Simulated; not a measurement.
# GaTe4P: the cost of one run

Computed with an electronic-structure code (DFT PBE, scalar-relativistic, plane waves, PAW, unless a step's input says otherwise).

**1. The starting structure**

Symmetry: I-4, No. 82, tetragonal system. The conventional cell has a = 4.899 Å, b = 4.899 Å, c = 7.415 Å, α = 90.00°, β = 90.00°, γ = 90.00°. Ga (site symmetry -4) is surrounded by 4 O at 1.83 Å. P (site symmetry -4) is surrounded by 4 O at 1.53 Å. O (site symmetry 1) is surrounded by 1 P at 1.53 Å and 1 Ga at 1.83 Å.

Structure file:

```
CELL_PARAMETERS angstrom
-2.44937 2.44937 3.70748
2.44937 -2.44937 3.70748
2.44937 2.44937 -3.70748
ATOMIC_POSITIONS crystal
Ga 0.00000 0.00000 0.00000
P 0.25000 0.75000 0.50000
O 0.58511 0.72764 0.58268
O 0.14497 0.00244 0.41732
O 0.27236 0.85503 0.85747
O 0.99756 0.41489 0.14253
```

The structure comes from the Materials Project (structure only).

**2. One element swapped, cell strained: O → Te, first probe**

The change: Te takes all sites of O, and lengths are scaled by 1.351 as a first guess of the size; strain xx, yy, zz, yz, xz, xy = -3.8, -3.8, -3.8, +0.0, +0.0, +0.0 %.

Input file input.yaml:

```yaml
crystal:
  lattice:
    - [-3.1833480382, 3.1833480382, 4.8184655386]
    - [3.1833480382, -3.1833480382, 4.8184655386]
    - [3.1833480382, 3.1833480382, -4.8184655386]
  atoms:
    - { symbol: Ga, position: [0.0, 0.0, 0.0] }
    - { symbol: P, position: [0.25, 0.75, 0.5] }
    - { symbol: Te, position: [0.58511463, 0.72764362, 0.58267668] }
    - { symbol: Te, position: [0.14496694, 0.00243795, 0.41732332] }
    - { symbol: Te, position: [0.27235638, 0.85503306, 0.85747101] }
    - { symbol: Te, position: [0.99756205, 0.41488537, 0.14252899] }
basis:
  ecutwfc: 420
kpoints:
  mp_grid: { grid: [4, 4, 4] }
hamiltonian:
  xc: pbe
scf:
  occupations: { method: gaussian, width: 0.1 }
output:
  forces: true
  stress: true
  eigenvalues: true
```

What time and memory should one allow on 1 thread of an Arm CPU, shared host?

About 9.2 s, with a peak of 0.43 GiB.
